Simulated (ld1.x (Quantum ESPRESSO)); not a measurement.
# Astatine: generating and testing a PAW potential

Aim: build the potential from the settings below, then test how well it stands in for the atom: other configurations, scattering, ghost states and the plane-wave cutoff that it needs.

The numbers are computed with ld1.x (Quantum ESPRESSO) 7.5 (PBE, scalar-relativistic, spin-unpolarised reference atom).

### 1 Starting point

Typed settings, in words:

```
element                 : astatine (At, Z = 85)
type                    : PAW
frozen core             : [Xe] 4f14
valence charge          : 17
reference configuration : 5d10 6s2 6p3 (charge +2)
partial waves           : 6s (bound): rcut 1.65, rcutus 1.75 bohr; 6s channel at 0.75 Ry: rcut 1.65, rcutus 1.75 bohr; 6p (bound): rcut 1.70, rcutus 1.95 bohr; 6p channel at -0.95 Ry: rcut 1.70, rcutus 1.95 bohr; 5d (bound): rcut 1.25, rcutus 1.70 bohr; 5d channel at -2.8 Ry: rcut 1.25, rcutus 1.70 bohr; 5f channel at -0.1 Ry: rcut 1.50, rcutus 2.00 bohr
local potential         : all-electron potential smoothed inside 1.30 bohr (lloc = -2)
core correction         : Bessel-smoothed model core inside 1.20 bohr
augmentation charge     : BESSEL, radius 1.40 bohr
```

An earlier all-electron run gives the scale for the radii.

All-electron outer shells of the reference configuration (PBE, scalar-relativistic, ld1.x):

```tsv
shell	level (eV)	outermost node (bohr)	outermost maximum (bohr)
5p	-135.97	0.46	0.82
5d	-58.65	0.49	0.97
6s	-37.24	0.93	1.68
6p	-23.07	1.07	2.08
5f	-5.56	0.54	3.43
```

### 2 Generation

At.in

```
 &input
   title='At', zed=85., rel=1, dft='PBE', iswitch=3,
   config='[Xe] 4f14 5d10 5f-2 6s2 6p3',
   nld=4, rlderiv=2.20, eminld=-6.0, emaxld=5.0, deld=0.02
 /
 &inputp
   pseudotype=3, lpaw=.true., tm=.true., lloc=-2, rcloc=1.30,
   nlcc=.true., new_core_ps=.true., rcore=1.20,
   which_augfun='BESSEL', rmatch_augfun=1.40,
   file_pseudopw='At.UPF', file_wfcaegen='ae.wfc', file_wfcncgen='nc.wfc', file_beta='beta', file_chi='chi', file_wfcusgen='us.wfc'
 /
7
6S  1  0   2.00   0.00  1.65  1.75  0.0
6S  1  0   0.00   0.75  1.65  1.75  0.0
6P  2  1   3.00   0.00  1.70  1.95  0.0
6P  2  1   0.00  -0.95  1.70  1.95  0.0
5D  3  2  10.00   0.00  1.25  1.70  0.0
5D  3  2   0.00  -2.80  1.25  1.70  0.0
5F  4  3  -2.00  -0.10  1.50  2.00  0.0
 &test
   configts(1)='5d10 6s2 6p3'
 /
```

Run with:

```sh
$ ld1.x < At.in > At.out
```

The output, At.out (without the banner and most projector matrices):

```text
     Program LD1 v.7.5

     !!!!!!!!!!!!!!!!!!! WARNING !!!!!!!!!!!!!!!!!!!!!!!
     Message from routine ld1_readin:
     US requires at least two energies per channel 5F
     !!!!!!!!!!!!!!!!!!!!!!!!!!!!!!!!!!!!!!!!!!!!!!!!!!!
     --------------------------- All-electron run ----------------------------

     At
     scalar relativistic calculation

     atomic number is 85.00
     dft =PBE   lsd =0 sic =0 latt =0  beta=0.20 tr2=1.0E-14
     Exchange-correlation= PBE
                           (   1   4   3   4   0   0   0)
     mesh =1285 r(mesh) = 100.21809 a.u. xmin = -7.00 dx = 0.01250
     1 Ry =  13.60569312 eV, c = 137.03599908

     n l     nl                  e(Ry)          e(Ha)          e(eV)
     1 0     1S 1( 2.00)     -7053.2395     -3526.6198    -95964.2126
     2 0     2S 1( 2.00)     -1279.8187      -639.9093    -17412.8204
     2 1     2P 1( 6.00)     -1088.2784      -544.1392    -14806.7825
     3 0     3S 1( 2.00)      -313.3308      -156.6654     -4263.0828
     3 1     3P 1( 6.00)      -259.0111      -129.5056     -3524.0260
     4 0     4S 1( 2.00)       -74.8810       -37.4405     -1018.8079
     4 1     4P 1( 6.00)       -57.0986       -28.5493      -776.8656
     3 2     3D 1(10.00)      -206.2555      -103.1277     -2806.2485
     5 0     5S 1( 2.00)       -15.1176        -7.5588      -205.6849
     5 1     5P 1( 6.00)        -9.9934        -4.9967      -135.9667
     4 2     4D 1(10.00)       -37.3324       -18.6662      -507.9326
     4 3     4F 1(14.00)       -15.7090        -7.8545      -213.7319
     5 2     5D 1(10.00)        -4.3109        -2.1554       -58.6527
     6 0     6S 1( 2.00)        -2.7370        -1.3685       -37.2390
     6 1     6P 1( 3.00)        -1.6958        -0.8479       -23.0725

     final scf error:  1.7E-15 reached in  26 iterations

     Etot =  -45733.715499 Ry,  -22866.857750 Ha, -622238.898458 eV

     Ekin =   52286.435652 Ry,   26143.217826 Ha,  711393.197977 eV
     Encl = -114518.016996 Ry,  -57259.008498 Ha,-1558096.996296 eV
     Eh   =   17318.946888 Ry,    8659.473444 Ha,  235636.276570 eV
     Exc  =    -821.081044 Ry,    -410.540522 Ha,  -11171.376709 eV

     normalization and overlap integrals

     s(1S/1S) =  1.000000  <r> =   0.0153  <r2> =    0.0003  r(max) =   0.0093
     s(2S/2S) =  1.000000  <r> =   0.0643  <r2> =    0.0049  r(max) =   0.0541
     s(2P/2P) =  1.000000  <r> =   0.0588  <r2> =    0.0042  r(max) =   0.0454
     s(3S/3S) =  1.000000  <r> =   0.1659  <r2> =    0.0315  r(max) =   0.1526
     s(3P/3P) =  1.000000  <r> =   0.1685  <r2> =    0.0329  r(max) =   0.1545
     s(4S/4S) =  1.000000  <r> =   0.3632  <r2> =    0.1488  r(max) =   0.3438
     s(4P/4P) =  1.000000  <r> =   0.3884  <r2> =    0.1713  r(max) =   0.3614
     s(3D/3D) =  1.000000  <r> =   0.1528  <r2> =    0.0273  r(max) =   0.1249
     s(5S/5S) =  1.000000  <r> =   0.7884  <r2> =    0.6954  r(max) =   0.7370
     s(5P/5P) =  1.000000  <r> =   0.8947  <r2> =    0.9003  r(max) =   0.8248
     s(4D/4D) =  1.000000  <r> =   0.4064  <r2> =    0.1903  r(max) =   0.3706
     s(4F/4F) =  1.000000  <r> =   0.4177  <r2> =    0.2071  r(max) =   0.3270
     s(5D/5D) =  1.000000  <r> =   1.1176  <r2> =    1.4315  r(max) =   0.9703
     s(6S/6S) =  1.000000  <r> =   1.8842  <r2> =    3.9733  r(max) =   1.6818
     s(6P/6P) =  1.000000  <r> =   2.3553  <r2> =    6.2361  r(max) =   2.0800

     ------------------------ End of All-electron run ------------------------

     --------------------- Generating PAW atomic setup --------------------

      Generating local potential from pseudized AE potential:
      Matching radius rcloc =   1.3000
      Enforcing V''(0)=0 (lloc=-2)

      Local pseudo, rcloc= 1.293 Estimated cut-off energy=    19.05 Ry

      Computing core charge for nlcc:

       r > 1.20 : true rho core
      Core charge pseudized with two Bessel functions
      Integrated core pseudo-charge :  14.85
      Wfc-us  6S rcutus= 1.746  Estimated cut-off energy=    14.83 Ry
      Wfc-us  6S rcutus= 1.746  Estimated cut-off energy=    20.63 Ry
      Wfc-us  6P rcutus= 1.930  Estimated cut-off energy=    19.65 Ry
      Wfc-us  6P rcutus= 1.930  Estimated cut-off energy=    20.60 Ry
      Wfc-us  5D rcutus= 1.703  Estimated cut-off energy=    41.80 Ry
      Wfc-us  5D rcutus= 1.703  Estimated cut-off energy=    62.84 Ry
      Wfc-us  5F rcutus= 1.979  Estimated cut-off energy=    38.87 Ry

     Required augmentation: BESSEL   radius:    1.400000
     Suggested rho cutoff for augmentation:  77.57 Ry

     Estimated PAW energy = -982.249484 Ryd

     The PAW screened D coefficients
     2.98346     2.84948     0.00000     0.00000     0.00000     0.00000
     0.00000
     2.84948     2.74652     0.00000     0.00000     0.00000     0.00000
     0.00000
     0.00000     0.00000     1.00937     0.99431     0.00000     0.00000
     0.00000
     0.00000     0.00000     0.99431     0.97870     0.00000     0.00000
     0.00000
     0.00000     0.00000     0.00000     0.00000    -2.03574    -0.86571
     0.00000
     0.00000     0.00000     0.00000     0.00000    -0.86571    -0.49872
     0.00000
     0.00000     0.00000     0.00000     0.00000     0.00000     0.00000
    -0.06677

     The PAW descreened D coefficients (US)
     1.21515     1.07054     0.00000     0.00000     0.00000     0.00000
     0.00000
     1.07054     0.98738     0.00000     0.00000     0.00000     0.00000
     0.00000
     0.00000     0.00000     0.63594     0.56547     0.00000     0.00000
     0.00000
     0.00000     0.00000     0.56547     0.50223     0.00000     0.00000
     0.00000
     0.00000     0.00000     0.00000     0.00000     3.14715     1.07131
     0.00000
     0.00000     0.00000     0.00000     0.00000     1.07131    -0.20753
     0.00000
     0.00000     0.00000     0.00000     0.00000     0.00000     0.00000
     0.59831

     ------------------- End of pseudopotential generation -------------------

     [... the all-electron block is printed once more ...]


     Computing logarithmic derivative in   2.20035
     Computing logarithmic derivative in   2.20035
     Computing the partial wave expansion
     R is outside the sphere for l=    0 j= 0.00
     R is outside the sphere for l=    0 j= 0.00
     R is outside the sphere for l=    1 j= 0.00
     R is outside the sphere for l=    1 j= 0.00
     R is outside the sphere for l=    2 j= 0.00
     R is outside the sphere for l=    2 j= 0.00
     R is outside the sphere for l=    3 j= 0.00

     ---------------------- Testing the pseudopotential ----------------------

     At
     scalar relativistic calculation

     atomic number is 85.00   valence charge is 17.00
     dft = SLA  PW   PBX  PBC   lsd =0 sic =0 latt =0  beta=0.20 tr2=1.0E-14
     mesh =1285 r(mesh) = 100.21809 xmin = -7.00 dx = 0.01250

     n l     nl             e AE (Ry)        e PS (Ry)    De AE-PS (Ry)
     3 2     5D   1(10.00)       -4.31089       -4.31090        0.00001
     1 0     6S   1( 2.00)       -2.73701       -2.73703        0.00001
     2 1     6P   1( 3.00)       -1.69580       -1.69580        0.00001

     eps = 1.1E-17  iter =  4

     Etot =  -45733.715499 Ry,  -22866.857750 Ha, -622238.898458 eV
     Etotps =  -982.249533 Ry,    -491.124766 Ha,  -13364.185710 eV

     Ekin =     376.414242 Ry,     188.207121 Ha,    5121.376658 eV
     Encl =    -679.259397 Ry,    -339.629699 Ha,   -9241.794908 eV
     Ehrt =     141.676650 Ry,      70.838325 Ha,    1927.609016 eV
     Ecxc =    -821.081027 Ry,    -410.540513 Ha,  -11171.376477 eV
     (Ecc =     -34.243559 Ry,     -17.121780 Ha,    -465.907360 eV)

     ---------------------- End of pseudopotential test ----------------------
```

It took 3.1 s on 1 thread, shared host. This counts the later configuration tests of the new file too.

Partial waves on a coarse radial grid (AE all-electron, PS pseudo):

```csv
r (bohr),5d AE,5d PS
0.100,0.3874,0.0028
0.200,-0.1835,0.0213
0.300,-0.5647,0.0680
0.400,-0.3816,0.1491
0.500,0.0465,0.2630
0.600,0.4701,0.4010
0.700,0.7876,0.5485
0.800,0.9814,0.6880
0.900,1.0694,0.8029
1.000,1.0793,0.8799
1.100,1.0378,0.9125
1.200,0.9655,0.9011
1.300,0.8777,0.8524
1.400,0.7845,0.7785
1.500,0.6924,0.6924
1.600,0.6053,0.6055
1.700,0.5251,0.5251
1.800,0.4528,0.4528
1.900,0.3885,0.3885
2.000,0.3320,0.3320
2.100,0.2827,0.2827
2.200,0.2400,0.2400
2.300,0.2032,0.2032
2.400,0.1717,0.1717
2.500,0.1447,0.1447
2.600,0.1217,0.1217
```

### 3 Configuration tests

At.test.in

```
 &input
   title='At', zed=85., rel=1, dft='PBE', iswitch=2,
   config='[Xe] 4f14 5d10 5f-2 6s2 6p3'
 /
 &test
   file_pseudo='At.UPF', nconf=8,
   configts(1)='5d10 6s2 6p3',
   configts(2)='5d10 6s2 6p5',
   configts(3)='5d10 6s2 6p4',
   configts(4)='5d10 6s2 6p2',
   configts(5)='5d10 6s1 6p5',
   configts(6)='5d9 6s2 6p5',
   configts(7)='5d10 6s1 6p6',
   configts(8)='5d10 6s2 6p4.5'
 /
```

Run with:

```sh
$ ld1.x < At.test.in > At.test.out
```

At.test.out, the pseudopotential blocks:

```text
     ---------------------- Testing the pseudopotential ----------------------

     At
     scalar relativistic calculation

     atomic number is 85.00   valence charge is 17.00
     dft =SLA  PW   PBX  PBC   lsd =0 sic =0 latt =0  beta=0.20 tr2=1.0E-14
     mesh =1285 r(mesh) = 100.21809 xmin = -7.00 dx = 0.01250

     n l     nl             e AE (Ry)        e PS (Ry)    De AE-PS (Ry)
     3 2     5D   1(10.00)       -4.31089       -4.31090        0.00001
     1 0     6S   1( 2.00)       -2.73701       -2.73703        0.00001
     2 1     6P   1( 3.00)       -1.69580       -1.69580        0.00001

     eps = 1.0E-17  iter =  4

     Etot =  -45733.715500 Ry,  -22866.857750 Ha, -622238.898465 eV
     Etotps =  -982.249533 Ry,    -491.124766 Ha,  -13364.185710 eV

     Ekin =     376.414242 Ry,     188.207121 Ha,    5121.376658 eV
     Encl =    -679.259397 Ry,    -339.629699 Ha,   -9241.794908 eV
     Ehrt =     141.676650 Ry,      70.838325 Ha,    1927.609016 eV
     Ecxc =    -821.081027 Ry,    -410.540513 Ha,  -11171.376477 eV
     (Ecc =     -34.243559 Ry,     -17.121780 Ha,    -465.907360 eV)

     ---------------------- End of pseudopotential test ----------------------

     ---------------------- Testing the pseudopotential ----------------------

     At
     [...]
     n l     nl             e AE (Ry)        e PS (Ry)    De AE-PS (Ry)
     3 2     5D   1(10.00)       -2.91229       -2.91020       -0.00209
     1 0     6S   1( 2.00)       -1.42396       -1.42374       -0.00022
     2 1     6P   1( 5.00)       -0.49001       -0.48995       -0.00005

     eps = 6.7E-15  iter = 13

     Etot =  -45735.860677 Ry,  -22867.930339 Ha, -622268.085088 eV
     Etotps =  -984.395717 Ry,    -492.197858 Ha,  -13393.386031 eV
     dEtot_ae =      -2.145177 Ry
     dEtot_ps =      -2.146184 Ry,   Delta E=       0.001007 Ry

     [...]
     ---------------------- End of pseudopotential test ----------------------

     ---------------------- Testing the pseudopotential ----------------------

     At
     [...]
     n l     nl             e AE (Ry)        e PS (Ry)    De AE-PS (Ry)
     3 2     5D   1(10.00)       -3.57084       -3.56974       -0.00110
     1 0     6S   1( 2.00)       -2.04817       -2.04807       -0.00010
     2 1     6P   1( 4.00)       -1.06332       -1.06329       -0.00003

     eps = 8.2E-15  iter = 12

     Etot =  -45735.090097 Ry,  -22867.545049 Ha, -622257.600817 eV
     Etotps =  -983.624801 Ry,    -491.812401 Ha,  -13382.897195 eV
     dEtot_ae =      -1.374597 Ry
     dEtot_ps =      -1.375269 Ry,   Delta E=       0.000671 Ry

     [...]
     ---------------------- End of pseudopotential test ----------------------

     ---------------------- Testing the pseudopotential ----------------------

     At
     [...]
     n l     nl             e AE (Ry)        e PS (Ry)    De AE-PS (Ry)
     3 2     5D   1(10.00)       -5.11648       -5.11807        0.00159
     1 0     6S   1( 2.00)       -3.47531       -3.47554        0.00023
     2 1     6P   1( 2.00)       -2.37418       -2.37431        0.00014

     eps = 4.3E-15  iter = 19

     Etot =  -45731.684975 Ry,  -22865.842487 Ha, -622211.271761 eV
     Etotps =  -980.217915 Ry,    -490.108958 Ha,  -13336.544146 eV
     dEtot_ae =       2.030525 Ry
     dEtot_ps =       2.031617 Ry,   Delta E=      -0.001092 Ry

     [...]
     ---------------------- End of pseudopotential test ----------------------

     ---------------------- Testing the pseudopotential ----------------------

     At
     [...]
     n l     nl             e AE (Ry)        e PS (Ry)    De AE-PS (Ry)
     3 2     5D   1(10.00)       -3.68825       -3.68830        0.00005
     1 0     6S   1( 1.00)       -2.12156       -2.12196        0.00040
     2 1     6P   1( 5.00)       -1.11603       -1.11606        0.00003

     eps = 4.2E-15  iter = 10

     Etot =  -45734.094983 Ry,  -22867.047492 Ha, -622244.061601 eV
     Etotps =  -982.629353 Ry,    -491.314677 Ha,  -13369.353433 eV
     dEtot_ae =      -0.379484 Ry
     dEtot_ps =      -0.379821 Ry,   Delta E=       0.000337 Ry

     [...]
     ---------------------- End of pseudopotential test ----------------------

     ---------------------- Testing the pseudopotential ----------------------

     At
     [...]
     n l     nl             e AE (Ry)        e PS (Ry)    De AE-PS (Ry)
     3 2     5D   1( 9.00)       -3.92796       -3.93983        0.01188  !
     1 0     6S   1( 2.00)       -2.20735       -2.20781        0.00046
     2 1     6P   1( 5.00)       -1.15828       -1.15887        0.00059

     eps = 9.1E-15  iter = 29

     Etot =  -45732.452603 Ry,  -22866.226301 Ha, -622221.715877 eV
     Etotps =  -980.980098 Ry,    -490.490049 Ha,  -13346.914169 eV
     dEtot_ae =       1.262897 Ry
     dEtot_ps =       1.269435 Ry,   Delta E=      -0.006538 Ry

     [...]
     ---------------------- End of pseudopotential test ----------------------

     ---------------------- Testing the pseudopotential ----------------------

     At
     [...]
     n l     nl             e AE (Ry)        e PS (Ry)    De AE-PS (Ry)
     3 2     5D   1(10.00)       -3.02569       -3.02528       -0.00041
     1 0     6S   1( 1.00)       -1.49306       -1.49339        0.00033
     2 1     6P   1( 6.00)       -0.53576       -0.53579        0.00003

     eps = 7.2E-15  iter = 12

     Etot =  -45734.915100 Ry,  -22867.457550 Ha, -622255.219860 eV
     Etotps =  -983.449884 Ry,    -491.724942 Ha,  -13380.517324 eV
     dEtot_ae =      -1.199600 Ry
     dEtot_ps =      -1.200351 Ry,   Delta E=       0.000751 Ry

     [...]
     ---------------------- End of pseudopotential test ----------------------

     ---------------------- Testing the pseudopotential ----------------------

     At
     [...]
     n l     nl             e AE (Ry)        e PS (Ry)    De AE-PS (Ry)
     3 2     5D   1(10.00)       -3.22997       -3.22838       -0.00159
     1 0     6S   1( 2.00)       -1.72665       -1.72650       -0.00016
     2 1     6P   1( 4.50)       -0.76812       -0.76807       -0.00004

     eps = 3.6E-15  iter = 15

     Etot =  -45735.547077 Ry,  -22867.773539 Ha, -622263.818345 eV
     Etotps =  -984.081981 Ry,    -492.040991 Ha,  -13389.117445 eV
     dEtot_ae =      -1.831577 Ry
     dEtot_ps =      -1.832449 Ry,   Delta E=       0.000871 Ry

     [...]
     ---------------------- End of pseudopotential test ----------------------
```

Excitation and ionisation energies from 5d10 6s2 6p3, with the error of the potential. The frozen-core shift comes from a second all-electron run, not shown, with the core orbitals held at their reference shape; it is that run's ΔE less the relaxed one.

```csv
valence configuration,charge,ΔE all-electron (eV),error AE − PS (meV),frozen-core shift (meV)
5d10 6s2 6p5,0,-29.187,+14,-11
5d10 6s2 6p4,+1,-18.702,+9.1,-7.4
5d10 6s2 6p2,+3,27.627,-15,+13
5d10 6s1 6p5,+1,-5.163,+4.6,-6.5
5d9 6s2 6p5,+1,17.183,-89,+73
5d10 6s1 6p6,0,-16.321,+10,-11
5d10 6s2 6p4.5,+0.5,-24.920,+12,-9.8
```

### 4 Scattering by logarithmic derivatives

Taken from the files of the generation run. The phase is arctan(r·u′/u) with u = r·R, unwrapped, with energies in Ry. A pole is an energy at which the radial function vanishes at the test radius. The pseudo phase is shifted by a multiple of π to meet the all-electron one at the reference energy. Levels narrower than the energy grid can be missing from the poles. Where the grid stepped over a known ghost or core level, its pole and its step of π were put in at the level's energy. The last column is the largest difference on the grid between −1 and +1 Ry.

```tsv
channel	radius (bohr)	reference (Ry)	poles AE	poles PS	window around the reference with phases within 0.05 rad (Ry)	largest difference near zero (rad)
s	2.20	-2.74	-0.68	-3.02, -0.68	-3.0 to 4.7	0.000
p	2.20	-1.70	1.81	-1.99, 1.83	above -2.0	0.001
d	2.20	-4.31	-4.10	-4.10, 4.78	below 0.6	0.058
f	2.20	-0.10	1.66	1.90	below 2.4	0.017
```

Phases (rad) along the scan:

```csv
E (Ry),d AE,d PS,p AE,p PS
-6.00,1.320,1.320,1.321,4.460
-5.48,1.279,1.279,1.299,4.438
-4.96,1.172,1.172,1.270,4.409
-4.44,-0.623,-0.623,1.231,4.370
-3.92,-1.651,-1.651,1.175,4.314
-3.40,-1.748,-1.748,1.088,4.228
-2.88,-1.800,-1.800,0.936,4.076
-2.36,-1.845,-1.845,0.623,3.762
-1.84,-1.897,-1.897,-0.047,-0.047
-1.32,-1.965,-1.966,-0.785,-0.785
-0.80,-2.065,-2.067,-1.152,-1.152
-0.28,-2.235,-2.242,-1.326,-1.326
0.24,-2.566,-2.589,-1.424,-1.424
0.76,-3.196,-3.254,-1.488,-1.487
1.28,-3.854,-3.913,-1.534,-1.533
1.80,-4.213,-4.255,-1.570,-1.569
2.32,-4.394,-4.428,-1.601,-1.599
2.84,-4.498,-4.529,-1.629,-1.626
3.36,-4.566,-4.596,-1.656,-1.651
3.88,-4.614,-4.646,-1.684,-1.677
4.40,-4.651,-4.686,-1.714,-1.705
4.92,-4.681,-4.721,-1.749,-1.736
```

### 5 Cutoff and ghost test in a Bessel basis

A separate test, outside the generator: the pseudo-atom's Hamiltonian at the reference potential is diagonalised in spherical Bessel functions j_l(qr) that vanish at 20 bohr, with q² up to the cutoff.

All-electron valence levels (Ry): 6s -2.7370, 6p -1.6958, 5d -4.3109. The lowest levels of each channel (Ry) by cutoff; the last column sums, over occupied levels, occupation times the distance from the level at 400 Ry. A positive value at high cutoff is not a bound level.

```csv
cutoff (Ry),s #1,s #2,p #1,p #2,d #1,f #1,Σ f·Δε (mRy)
8,-2.7062,-0.8122,-1.6868,-0.5737,-2.5342,-0.3606,17855.5
12,-2.7325,-0.8198,-1.6926,-0.5744,-3.4770,-0.3763,8357.5
18,-2.7365,-0.8222,-1.6956,-0.5749,-4.0831,-0.3951,2279.9
25,-2.7366,-1.6085,-1.6957,-1.2307,-4.2499,-0.4058,611.2
35,-2.7845,-2.7357,-1.8960,-1.6957,-4.3073,-0.4083,39.5
45,-3.0019,-2.7369,-1.9776,-1.6958,-4.3098,-0.4083,11.7
50,-3.0174,-2.7370,-1.9828,-1.6958,-4.3101,-0.4083,8.3
55,-3.0181,-2.7370,-1.9843,-1.6958,-4.3105,-0.4083,4.8
70,-3.0205,-2.7370,-1.9847,-1.6958,-4.3108,-0.4083,1.3
90,-3.0224,-2.7370,-1.9854,-1.6958,-4.3109,-0.4083,0.4
110,-3.0224,-2.7370,-1.9859,-1.6958,-4.3109,-0.4083,0.2
400,-3.0226,-2.7370,-1.9860,-1.6958,-4.3109,-0.4083,0.0
```

The sum stays within 10 mRy from 50 Ry and within 1 mRy from 90 Ry. The sum leaves out empty levels, which can need more. Ghost test: ghost states, bound below the all-electron valence or empty levels of the same l: s at -41.1 eV, p at -27.0 eV.

### 6 Outcome

```
                                                quantity                           value
               cutoffs for 10 and 1 mRy, occupied levels                 50 Ry and 90 Ry
                                            bound ghosts  s at -41.12 eV, p at -27.02 eV
                            largest test error (AE − PS)        -89 meV, for 5d9 6s2 6p5
largest phase difference near zero energy, channels read                       0.058 rad
         lowest eigenvalue of the overlap (Bessel basis)                       0.373 (d)
```

**Reading.** A bound ghost (s, p) makes it unfit for use: electrons can fall into a state that the atom doesn't have. The worst unpolarised test, 5d9 6s2 6p5, is off by 89 meV on 17.2 eV; by total energies transferability rates as fair. Freezing the core accounts for most of it. The potential is of middling hardness: the looser tolerance needs 50 Ry. The slowest occupied level is 5d: taken alone it needs 50 Ry to come within 1 mRy, against 40 Ry for 6s. Near zero energy the largest phase difference among the channels read is 0.06 rad, in the d channel. The pseudo curves have poles with no partner nearby in the atom's: s at -3.02 Ry, p at -1.99 Ry. These are tests on the free atom; a crystal test is still owed.
